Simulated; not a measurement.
# Fe: a trial structure relaxed

Where does Fe go from the start given, alpha-mercury type (R-3m, No. 166)?

Program: an electronic-structure code. Level of theory: DFT PBE, scalar-relativistic, plane waves, PAW. These are calculated values, not measurements.

### Step 1. Starting point

Symmetry: R-3m, No. 166, trigonal system. The conventional cell has a = 2.723 Å, b = 2.723 Å, c = 5.274 Å, α = 90.00°, β = 90.00°, γ = 120.00°. Around Fe (site symmetry -3m) lie 6 Fe at 2.36 Å.

Structure file:

```cif
data_structure
_symmetry_space_group_name_H-M 'P 1'
_symmetry_Int_Tables_number 1
_cell_length_a 2.3585
_cell_length_b 2.3585
_cell_length_c 2.3585
_cell_angle_alpha 70.517
_cell_angle_beta 70.517
_cell_angle_gamma 70.517
_cell_volume 11.29
loop_
_atom_site_label
_atom_site_type_symbol
_atom_site_fract_x
_atom_site_fract_y
_atom_site_fract_z
_atom_site_occupancy
Fe1 Fe 0.00000 0.00000 0.00000 1
```

### Step 2. A first look at the start

input.yaml reads:

```yaml
crystal:
  lattice:
    - [1.3615014672, 0.7860632386, 1.7581465187]
    - [-1.3615014672, 0.7860632386, 1.7581465187]
    - [0.0, -1.5721264772, 1.7581465187]
  atoms:
    - { symbol: Fe, position: [0.0, 0.0, 0.0], spin: 4.0 }
basis:
  ecutwfc: 420
kpoints:
  mp_grid: { grid: [9, 9, 9] }
hamiltonian:
  xc: pbe
scf:
  occupations: { method: gaussian, width: 0.1 }
  lower_state_search: "off"
output:
  forces: true
  stress: true
  eigenvalues: true
  populations: true
magnetization:
  spin_polarized: true
```

Standard output (excerpt; [...] marks lines left out):

```text
[...]
SCF converged after 10 iterations
Magnetization: 2.1400 μB (9.0700 up, 6.9300 down)
Absolute magnetization: 2.1942 μB (∫|ρ↑−ρ↓|, with the PAW one-centre terms)
Spin contamination: 0.0247 ħ² per cell (⟨S²⟩ above its minimum at these occupations)
Per-site moments (μB) at R_I (Å): [(2.1306104625678794, 0.9728933697025948)]
Free energy (F): -4480.220611 eV
[...]
E sigma→0 (E₀):  -4480.219073 eV
Entropy (-TS):   -0.003078 eV (-3.078 meV/atom)
Fermi energy:    18.818069 eV
[...]
--- Forces (eV/Å), atoms counted from 1 ---
  atom   1  Fe     0.00000000     0.00000000    -0.00000000
[...]
--- Stress (GPa, compression-positive) ---
        0.329374      -0.000000      -0.000000
        0.000000       0.329374       0.000000
        0.000000      -0.000000      29.037707
  P = ⅓ Tr σ = 9.8988 GPa (98.988 kbar)
--- Band table (eV; the first three rows and the last of 170) ---
  k-point 0 ↑: bands = ["-69.2931", "-35.1093", "-35.1093", "-34.9318", "10.1089", "15.6617", "15.6617", "17.6366", "17.8955", "17.8955", "39.3923", "42.3576", "42.3576", "45.9655"]
[...]
--- Löwdin populations: 1 site ---
  site symbol       q [e]    m [muB]
     0     Fe     15.7974     2.1870
  spilling = 0.012664 (of n_electrons = 16.000000)
```

Run time: 2.8 s. Hardware: 1 thread of an Arm CPU, shared host; peak memory 0.26 GiB.

By site:

```csv
atom,moment in the atom's sphere (μB),Löwdin electrons
Fe1,2.13,15.80
```

The Löwdin counts miss 0.20 of the 16 electrons, which the atomic orbitals do not span, so they are no charges.

The probe gives pressure 9.9 GPa, largest force 0.00 eV/Å, gap on this mesh none (metal). Stress or forces are large, so a loose relaxation on a coarse mesh comes first.

(Continued in part 2 of 3.)
